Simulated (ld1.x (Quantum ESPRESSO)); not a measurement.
# A PAW potential for oxygen, from input to tests, part 2 of 2

Do these settings give a usable potential? It is generated, then checked for transferability, scattering, ghosts and hardness.

ld1.x (Quantum ESPRESSO) 7.5; LDA (PW92), scalar-relativistic. The steps go on from the part before.

### 3 Testing the new file in other configurations

The input, O.test.in:

```
 &input
   title='O', zed=8., rel=1, dft='PW', iswitch=2,
   config='[He] 2s2 2p3 3d-2'
 /
 &test
   file_pseudo='O.UPF', nconf=10,
   configts(1)='2s2 2p3',
   configts(2)='2s2 2p4',
   configts(3)='2s2 2p2',
   configts(4)='2s2 2p1',
   configts(5)='2s2 2p0',
   configts(6)='2s0 2p6',
   configts(7)='2s1 2p4',
   configts(8)='2s2 2p3.5',
   configts(9)='2s2 2p3', lsdts(9)=1,
   configts(10)='2s2 2p4', lsdts(10)=1
 /
```

Launch:

```
$ ld1.x < O.test.in > O.test.out
```

O.test.out, the pseudopotential blocks:

```text
     ---------------------- Testing the pseudopotential ----------------------

     O
     scalar relativistic calculation

     atomic number is  8.00   valence charge is  6.00
     dft =SLA  PW   NOGX NOGC   lsd =0 sic =0 latt =0  beta=0.20 tr2=1.0E-14
     mesh =1095 r(mesh) =  99.04343 xmin = -7.00 dx = 0.01250

     n l     nl             e AE (Ry)        e PS (Ry)    De AE-PS (Ry)
     1 0     2S   1( 2.00)       -2.89585       -2.89587        0.00002
     2 1     2P   1( 3.00)       -1.80734       -1.80734        0.00000

     eps = 3.2E-19  iter =  4

     Etot =    -147.833561 Ry,     -73.916780 Ha,   -2011.378058 eV
     Etotps =   -38.948028 Ry,     -19.474014 Ha,    -529.914922 eV

     Ekin =      32.062776 Ry,      16.031388 Ha,     436.236289 eV
     Encl =     -77.164852 Ry,     -38.582426 Ha,   -1049.881294 eV
     Ehrt =      20.802434 Ry,      10.401217 Ha,     283.031528 eV
     Ecxc =     -14.648386 Ry,      -7.324193 Ha,    -199.301445 eV
     (Ecc =      -4.029534 Ry,      -2.014767 Ha,     -54.824602 eV)

     ---------------------- End of pseudopotential test ----------------------

     ---------------------- Testing the pseudopotential ----------------------

     O
     scalar relativistic calculation

     atomic number is  8.00   valence charge is  6.00
     dft =SLA  PW   NOGX NOGC   lsd =0 sic =0 latt =0  beta=0.20 tr2=1.0E-14
     mesh =1095 r(mesh) =  99.04343 xmin = -7.00 dx = 0.01250

     n l     nl             e AE (Ry)        e PS (Ry)    De AE-PS (Ry)
     1 0     2S   1( 2.00)       -1.74585       -1.75664        0.01079  !
     2 1     2P   1( 4.00)       -0.67601       -0.68822        0.01221  !

     eps = 4.7E-15  iter = 11

     Etot =    -149.052510 Ry,     -74.526255 Ha,   -2027.962713 eV
     Etotps =   -40.173073 Ry,     -20.086536 Ha,    -546.582500 eV
     dEtot_ae =      -1.218950 Ry
     dEtot_ps =      -1.225044 Ry,   Delta E=       0.006095 Ry

     Ekin =      33.072991 Ry,      16.536496 Ha,     449.980971 eV
     Encl =     -84.958779 Ry,     -42.479389 Ha,   -1155.923075 eV
     Ehrt =      27.241114 Ry,      13.620557 Ha,     370.634242 eV
     Ecxc =     -15.528399 Ry,      -7.764200 Ha,    -211.274638 eV
     (Ecc =      -4.029534 Ry,      -2.014767 Ha,     -54.824602 eV)

     ---------------------- End of pseudopotential test ----------------------

     ---------------------- Testing the pseudopotential ----------------------

     O
     scalar relativistic calculation

     atomic number is  8.00   valence charge is  6.00
     dft =SLA  PW   NOGX NOGC   lsd =0 sic =0 latt =0  beta=0.20 tr2=1.0E-14
     mesh =1095 r(mesh) =  99.04343 xmin = -7.00 dx = 0.01250

     n l     nl             e AE (Ry)        e PS (Ry)    De AE-PS (Ry)
     1 0     2S   1( 2.00)       -4.26460       -4.26154       -0.00305
     2 1     2P   1( 2.00)       -3.18663       -3.18452       -0.00211

     eps = 8.1E-17  iter =  9

     Etot =    -145.355710 Ry,     -72.677855 Ha,   -1977.665183 eV
     Etotps =   -36.472352 Ry,     -18.236176 Ha,    -496.231622 eV
     dEtot_ae =       2.477851 Ry
     dEtot_ps =       2.475677 Ry,   Delta E=       0.002174 Ry

     Ekin =      29.608926 Ry,      14.804463 Ha,     402.849962 eV
     Encl =     -66.864735 Ry,     -33.432368 Ha,    -909.741068 eV
     Ehrt =      14.329209 Ry,       7.164604 Ha,     194.958815 eV
     Ecxc =     -13.545751 Ry,      -6.772875 Ha,    -184.299331 eV
     (Ecc =      -4.029534 Ry,      -2.014767 Ha,     -54.824602 eV)

     ---------------------- End of pseudopotential test ----------------------

     ---------------------- Testing the pseudopotential ----------------------

     O
     scalar relativistic calculation

     atomic number is  8.00   valence charge is  6.00
     dft =SLA  PW   NOGX NOGC   lsd =0 sic =0 latt =0  beta=0.20 tr2=1.0E-14
     mesh =1095 r(mesh) =  99.04343 xmin = -7.00 dx = 0.01250

     n l     nl             e AE (Ry)        e PS (Ry)    De AE-PS (Ry)
     1 0     2S   1( 2.00)       -5.81439       -5.81633        0.00194
     2 1     2P   1( 1.00)       -4.78075       -4.78354        0.00278

     eps = 3.0E-15  iter =  7

     Etot =    -141.388937 Ry,     -70.694469 Ha,   -1923.694490 eV
     Etotps =   -32.504860 Ry,     -16.252430 Ha,    -442.251152 eV
     dEtot_ae =       6.444623 Ry
     dEtot_ps =       6.443168 Ry,   Delta E=       0.001455 Ry

     Ekin =      25.529330 Ry,      12.764665 Ha,     347.344227 eV
     Encl =     -54.239204 Ry,     -27.119602 Ha,    -737.961960 eV
     Ehrt =       8.491852 Ry,       4.245926 Ha,     115.537531 eV
     Ecxc =     -12.286838 Ry,      -6.143419 Ha,    -167.170950 eV
     (Ecc =      -4.029534 Ry,      -2.014767 Ha,     -54.824602 eV)

     ---------------------- End of pseudopotential test ----------------------

     ---------------------- Testing the pseudopotential ----------------------

     O
     scalar relativistic calculation

     atomic number is  8.00   valence charge is  6.00
     dft =SLA  PW   NOGX NOGC   lsd =0 sic =0 latt =0  beta=0.20 tr2=1.0E-14
     mesh =1095 r(mesh) =  99.04343 xmin = -7.00 dx = 0.01250

     n l     nl             e AE (Ry)        e PS (Ry)    De AE-PS (Ry)
     1 0     2S   1( 2.00)       -7.51614       -7.51657        0.00043
     2 1     2P   1( 0.00)       -6.56122       -6.55554       -0.00568  !

     eps = 3.4E-17  iter =  8

     Etot =    -135.732168 Ry,     -67.866084 Ha,   -1846.730222 eV
     Etotps =   -26.847596 Ry,     -13.423798 Ha,    -365.280158 eV
     dEtot_ae =      12.101393 Ry
     dEtot_ps =      12.100432 Ry,   Delta E=       0.000961 Ry

     Ekin =      19.870147 Ry,       9.935073 Ha,     270.347121 eV
     Encl =     -39.637170 Ry,     -19.818585 Ha,    -539.291169 eV
     Ehrt =       3.877890 Ry,       1.938945 Ha,      52.761375 eV
     Ecxc =     -10.958463 Ry,      -5.479232 Ha,    -149.097485 eV
     (Ecc =      -4.029534 Ry,      -2.014767 Ha,     -54.824602 eV)

     ---------------------- End of pseudopotential test ----------------------

     ---------------------- Testing the pseudopotential ----------------------

     O
     scalar relativistic calculation

     atomic number is  8.00   valence charge is  6.00
     dft =SLA  PW   NOGX NOGC   lsd =0 sic =0 latt =0  beta=0.20 tr2=1.0E-14
     mesh =1095 r(mesh) =  99.04343 xmin = -7.00 dx = 0.01250

     n l     nl             e AE (Ry)        e PS (Ry)    De AE-PS (Ry)
     1 0     2S   1( 0.00)       -1.81156       -1.82624        0.01468  !
     2 1     2P   1( 6.00)       -0.73300       -0.74905        0.01605  !

     eps = 4.4E-15  iter = 16

     Etot =    -146.904108 Ry,     -73.452054 Ha,   -1998.732216 eV
     Etotps =   -38.027445 Ry,     -19.013722 Ha,    -517.389747 eV
     dEtot_ae =       0.929452 Ry
     dEtot_ps =       0.920583 Ry,   Delta E=       0.008869 Ry

     Ekin =      30.612348 Ry,      15.306174 Ha,     416.502209 eV
     Encl =     -80.166618 Ry,     -40.083309 Ha,   -1090.722410 eV
     Ehrt =      26.830386 Ry,      13.415193 Ha,     365.045996 eV
     Ecxc =     -15.303560 Ry,      -7.651780 Ha,    -208.215542 eV
     (Ecc =      -4.029534 Ry,      -2.014767 Ha,     -54.824602 eV)

     ---------------------- End of pseudopotential test ----------------------

     ---------------------- Testing the pseudopotential ----------------------

     O
     scalar relativistic calculation

     atomic number is  8.00   valence charge is  6.00
     dft =SLA  PW   NOGX NOGC   lsd =0 sic =0 latt =0  beta=0.20 tr2=1.0E-14
     mesh =1095 r(mesh) =  99.04343 xmin = -7.00 dx = 0.01250

     n l     nl             e AE (Ry)        e PS (Ry)    De AE-PS (Ry)
     1 0     2S   1( 1.00)       -2.90617       -2.90673        0.00056
     2 1     2P   1( 4.00)       -1.81336       -1.81380        0.00043

     eps = 3.9E-17  iter =  7

     Etot =    -146.742899 Ry,     -73.371449 Ha,   -1996.538851 eV
     Etotps =   -37.857300 Ry,     -18.928650 Ha,    -515.074807 eV
     dEtot_ae =       1.090662 Ry
     dEtot_ps =       1.090728 Ry,   Delta E=      -0.000067 Ry

     Ekin =      30.858695 Ry,      15.429348 Ha,     419.853938 eV
     Encl =     -74.906915 Ry,     -37.453458 Ha,   -1019.160501 eV
     Ehrt =      20.750221 Ry,      10.375110 Ha,     282.321137 eV
     Ecxc =     -14.559301 Ry,      -7.279650 Ha,    -198.089381 eV
     (Ecc =      -4.029534 Ry,      -2.014767 Ha,     -54.824602 eV)

     ---------------------- End of pseudopotential test ----------------------

     ---------------------- Testing the pseudopotential ----------------------

     O
     scalar relativistic calculation

     atomic number is  8.00   valence charge is  6.00
     dft =SLA  PW   NOGX NOGC   lsd =0 sic =0 latt =0  beta=0.20 tr2=1.0E-14
     mesh =1095 r(mesh) =  99.04343 xmin = -7.00 dx = 0.01250

     n l     nl             e AE (Ry)        e PS (Ry)    De AE-PS (Ry)
     1 0     2S   1( 2.00)       -2.29006       -2.29556        0.00550  !
     2 1     2P   1( 3.50)       -1.20771       -1.21370        0.00599  !

     eps = 9.9E-16  iter =  9

     Etot =    -148.584619 Ry,     -74.292310 Ha,   -2021.596731 eV
     Etotps =   -39.700535 Ry,     -19.850267 Ha,    -540.153289 eV
     dEtot_ae =      -0.751059 Ry
     dEtot_ps =      -0.752506 Ry,   Delta E=       0.001448 Ry

     Ekin =      32.723868 Ry,      16.361934 Ha,     445.230902 eV
     Encl =     -81.375716 Ry,     -40.687858 Ha,   -1107.173025 eV
     Ehrt =      24.070796 Ry,      12.035398 Ha,     327.499862 eV
     Ecxc =     -15.119482 Ry,      -7.559741 Ha,    -205.711028 eV
     (Ecc =      -4.029534 Ry,      -2.014767 Ha,     -54.824602 eV)

     ---------------------- End of pseudopotential test ----------------------

     ---------------------- Testing the pseudopotential ----------------------

     O
     scalar relativistic calculation

     atomic number is  8.00   valence charge is  6.00
     dft =SLA  PW   NOGX NOGC   lsd =1 sic =0 latt =0  beta=0.20 tr2=1.0E-14
     mesh =1095 r(mesh) =  99.04343 xmin = -7.00 dx = 0.01250

     n l     nl             e AE (Ry)        e PS (Ry)    De AE-PS (Ry)
     1 0     2S   1( 1.00)       -3.02861       -3.02688       -0.00173
     2 1     2P   1( 3.00)       -1.94261       -1.94056       -0.00205
     1 0     2S   2( 1.00)       -2.61864       -2.61673       -0.00191
     2 1     2P   2( 0.00)       -1.52891       -1.52753       -0.00138

     eps = 1.3E-15  iter =  9

     Etot =    -148.139850 Ry,     -74.069925 Ha,   -2015.545345 eV
     Etotps =   -39.254264 Ry,     -19.627132 Ha,    -534.081468 eV
     dEtot_ae =      -0.306290 Ry
     dEtot_ps =      -0.306235 Ry,   Delta E=      -0.000054 Ry

     Ekin =      32.430526 Ry,      16.215263 Ha,     441.239783 eV
     Encl =     -77.673756 Ry,     -38.836878 Ha,   -1056.805284 eV
     Ehrt =      21.006867 Ry,      10.503434 Ha,     285.812986 eV
     Ecxc =     -15.017901 Ry,      -7.508951 Ha,    -204.328953 eV
     (Ecc =      -4.029534 Ry,      -2.014767 Ha,     -54.824602 eV)

     ---------------------- End of pseudopotential test ----------------------

     ---------------------- Testing the pseudopotential ----------------------

     O
     scalar relativistic calculation

     atomic number is  8.00   valence charge is  6.00
     dft =SLA  PW   NOGX NOGC   lsd =1 sic =0 latt =0  beta=0.20 tr2=1.0E-14
     mesh =1095 r(mesh) =  99.04343 xmin = -7.00 dx = 0.01250

     n l     nl             e AE (Ry)        e PS (Ry)    De AE-PS (Ry)
     1 0     2S   1( 1.00)       -1.83396       -1.84440        0.01044  !
     2 1     2P   1( 3.00)       -0.76115       -0.77245        0.01130  !
     1 0     2S   2( 1.00)       -1.60666       -1.61659        0.00993  !
     2 1     2P   2( 1.00)       -0.54438       -0.55685        0.01247  !

     eps = 6.9E-15  iter = 19

     Etot =    -149.160770 Ry,     -74.580385 Ha,   -2029.435664 eV
     Etotps =   -40.280848 Ry,     -20.140424 Ha,    -548.048859 eV
     dEtot_ae =      -1.327210 Ry
     dEtot_ps =      -1.332820 Ry,   Delta E=       0.005610 Ry

     Ekin =      33.207106 Ry,      16.603553 Ha,     451.805690 eV
     Encl =     -85.156970 Ry,     -42.578485 Ha,   -1158.619600 eV
     Ehrt =      27.334488 Ry,      13.667244 Ha,     371.904660 eV
     Ecxc =     -15.665472 Ry,      -7.832736 Ha,    -213.139610 eV
     (Ecc =      -4.029534 Ry,      -2.014767 Ha,     -54.824602 eV)

     ---------------------- End of pseudopotential test ----------------------
```

The tests as a table, with energies relative to 2s2 2p3. Spin-polarised rows fill open shells by Hund's rule and count from the unpolarised reference.

| valence configuration | charge | ΔE all-electron (eV) | error AE − PS (meV) |
| --- | --- | --- | --- |
| 2s2 2p4 | 0 | -16.585 | +83 |
| 2s2 2p2 | +2 | 33.713 | +30 |
| 2s2 2p1 | +3 | 87.684 | +20 |
| 2s2 2p0 | +4 | 164.648 | +13 |
| 2s0 2p6 | 0 | 12.646 | +121 |
| 2s1 2p4 | +1 | 14.839 | -0.9 |
| 2s2 2p3.5 | +0.5 | -10.219 | +20 |
| 2s2 2p3 (spin-polarised) | +1 | -4.167 | -0.7 |
| 2s2 2p4 (spin-polarised) | 0 | -18.058 | +76 |

### 4 Does it scatter like the atom?

Taken from the files of the generation run. The phase is arctan(r·u′/u) with u = r·R, unwrapped, with energies in Ry. A pole is an energy at which the radial function vanishes at the test radius. The pseudo phase is shifted by a multiple of π to meet the all-electron one at the reference energy. Levels narrower than the energy grid can be missing from the poles. Left out: p, where the overlap operator is not positive , so their phases aren't trusted. The last column is the largest difference on the grid between −1 and +1 Ry.

| channel | radius (bohr) | reference (Ry) | poles AE | poles PS | window around the reference with phases within 0.05 rad (Ry) | largest difference near zero (rad) |
| --- | --- | --- | --- | --- | --- | --- |
| s | 2.04 | -2.90 | -2.52 | -2.52 | the whole range | 0.002 |
| d | 2.04 | 0.45 | 4.14 | 3.93, 4.26 | below 3.9 | 0.000 |

Phases (rad) along the scan:

| E (Ry) | s AE | s PS | d AE | d PS |
| --- | --- | --- | --- | --- |
| -5.00 | 1.278 | 1.278 | 1.355 | 1.355 |
| -4.48 | 1.232 | 1.232 | 1.343 | 1.343 |
| -3.96 | 1.143 | 1.143 | 1.330 | 1.329 |
| -3.44 | 0.825 | 0.825 | 1.313 | 1.313 |
| -2.92 | -1.150 | -1.150 | 1.294 | 1.293 |
| -2.40 | -1.619 | -1.619 | 1.269 | 1.269 |
| -1.88 | -1.740 | -1.740 | 1.237 | 1.236 |
| -1.36 | -1.815 | -1.815 | 1.193 | 1.193 |
| -0.84 | -1.885 | -1.885 | 1.131 | 1.130 |
| -0.32 | -1.971 | -1.971 | 1.032 | 1.032 |
| 0.20 | -2.094 | -2.095 | 0.856 | 0.856 |
| 0.72 | -2.306 | -2.307 | 0.491 | 0.491 |
| 1.24 | -2.722 | -2.725 | -0.225 | -0.226 |
| 1.76 | -3.413 | -3.418 | -0.888 | -0.889 |
| 2.28 | -3.978 | -3.982 | -1.211 | -1.212 |
| 2.80 | -4.267 | -4.270 | -1.374 | -1.374 |
| 3.32 | -4.420 | -4.422 | -1.471 | -1.471 |
| 3.84 | -4.513 | -4.515 | -1.538 | -1.546 |
| 4.36 | -4.576 | -4.577 | -1.592 | -4.723 |
| 4.88 | -4.622 | -4.623 | -1.639 | -4.769 |

### 5 Cutoff and ghost test in a Bessel basis

This step uses the generator's waves and projectors in a separate script. Basis: spherical Bessel functions vanishing at 20 bohr, q² up to the cutoff; potential fixed at the reference.

No cutoffs are read. The overlap operator is not positive in p (lowest eigenvalue -0.541), so the test is not defined there. The ghost test is not conclusive.

### 6 Results

This closing draws on all 2 parts.

```
                                                quantity                  value
                                                 cutoffs         not determined
                                            bound ghosts         not determined
         largest test error (AE − PS), unpolarised tests  +121 meV, for 2s0 2p6
largest phase difference near zero energy, channels read              0.002 rad
         lowest eigenvalue of the overlap (Bessel basis)             -0.541 (p)
               density cutoff estimated by the generator                 276 Ry
```

In words: The overlap operator is not positive definite in p, so a plane-wave run would break down once the basis is large enough. The worst unpolarised test, 2s0 2p6, is off by 121 meV on 12.6 eV; by total energies transferability rates as poor. No cutoffs are read. Ghosts could not be judged. Near zero energy the phases of the channels with partial waves that could be evaluated agree within 0.002 rad. All of this concerns the isolated atom, not yet a solid.

Cost: the calculation behind this needed 1.9 s on one thread of Arm Neoverse N1. The machine was shared, so the time is rough.
